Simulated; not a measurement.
# TaGe3: what a guessed cell relaxes into, part 4 of 4

Aim: relax a trial structure of TaGe3 and see where it ends.

DFT PBE, scalar-relativistic, plane waves, PAW.

**5. Changed: scf.algorithm direct_min**

Input file input.yaml:

```yaml
crystal:
  lattice:
    - [7.2628097919, 0.0, 0.0]
    - [0.0, 7.2628097919, 0.0]
    - [0.0, 0.0, 7.2628097919]
  atoms:
    - { symbol: Ta, position: [0.0, 0.0, 0.0] }
    - { symbol: Ta, position: [0.5, 0.5, 0.5] }
    - { symbol: Ge, position: [0.8422134547, 0.5, 0.5] }
    - { symbol: Ge, position: [0.1577865453, 0.5, 0.5] }
    - { symbol: Ge, position: [0.5, 0.8422134547, 0.5] }
    - { symbol: Ge, position: [0.5, 0.1577865453, 0.5] }
    - { symbol: Ge, position: [0.5, 0.5, 0.8422134547] }
    - { symbol: Ge, position: [0.5, 0.5, 0.1577865453] }
basis:
  ecutwfc: 420
kpoints:
  mp_grid: { grid: [6, 6, 6] }
hamiltonian:
  xc: pbe
scf:
  occupations: { method: gaussian, width: 0.1 }
  algorithm: direct_min
output:
  forces: true
  eigenvalues: true
  stress: true
```

The run is started by

```console
$ dft run input.yaml --threads 1 --pin off --max-ram 2560MiB --backend cpu --events-out ev --progress --plain --runs-dir out
```

Log, cut to the lines that bear on the results:

```text
Warning: RAYON_NUM_THREADS=1 ignored (pool sized by the plan → 1); use --threads N
[...]
Pseudopotentials: kind: paw
Pseudopotential: Ta, paw, valence charge 13, recommended cutoff 420 eV (normal), Ta.paw
Pseudopotential: Ge, paw, valence charge 14, recommended cutoff 420 eV (normal), Ge.paw
Functional definition: PBE
[...]
Crystal: 8 atoms, lattice volume = 383.102 Å³
[...]
  atom   5  Ge    -0.00000000     0.00635934    -0.00000000
  atom   6  Ge     0.00000000    -0.00635934    -0.00000000
  atom   7  Ge     0.00000000    -0.00000000     0.00635934
  atom   8  Ge     0.00000000     0.00000000    -0.00635934
[...]
--- Stress (GPa, compression-positive) ---
        0.006493       0.000000       0.000000
        0.000000       0.006493       0.000000
        0.000000       0.000000       0.006493
  P = ⅓ Tr σ = 0.0065 GPa (0.065 kbar)
--- Band table (eV; the first three rows and the last of 20) ---
[...]
```

Run time: 1.7 min. Hardware: 1 thread of Intel Xeon 6975P-C (Granite Rapids), shared host; peak memory 1.4 GiB.

```csv
run,ending,energy change,pressure (GPa),gap (eV),force (eV/Å),cycles,time
step 4,converged,0,0.0,0.00,0.01,-,85 s
variant,converged,0.0 meV/atom,0.0,0.00,0.01,7,1.7 min
```

With the changed solver the energy agrees within 0.5 meV/atom.

**6. Outcome**

This closing draws on all 4 parts. Changes of volume or cell count from the first structure of part 1.

```
                              quantity                                                                      value
symmetry at the end (tolerance 0.05 Å)                                                space group Pm-3m (No. 221)
                     conventional cell  a = 7.263 Å, b = 7.263 Å, c = 7.263 Å, α = 90.00°, β = 90.00°, γ = 90.00°
                                volume                                                              47.89 Å³/atom
              energy over the elements                                                              +1.95 eV/atom
                       gap on the mesh                                                               none (metal)
```

What this shows: The space group Pm-3m (No. 221) is kept, and the volume per atom grows by 126.9 % from the first guess. With a positive formation energy it can't be a ground state. No finished test with a distortion of lower symmetry is shown, so the end may be a saddle point. The runs treat Ta without spin-orbit coupling.
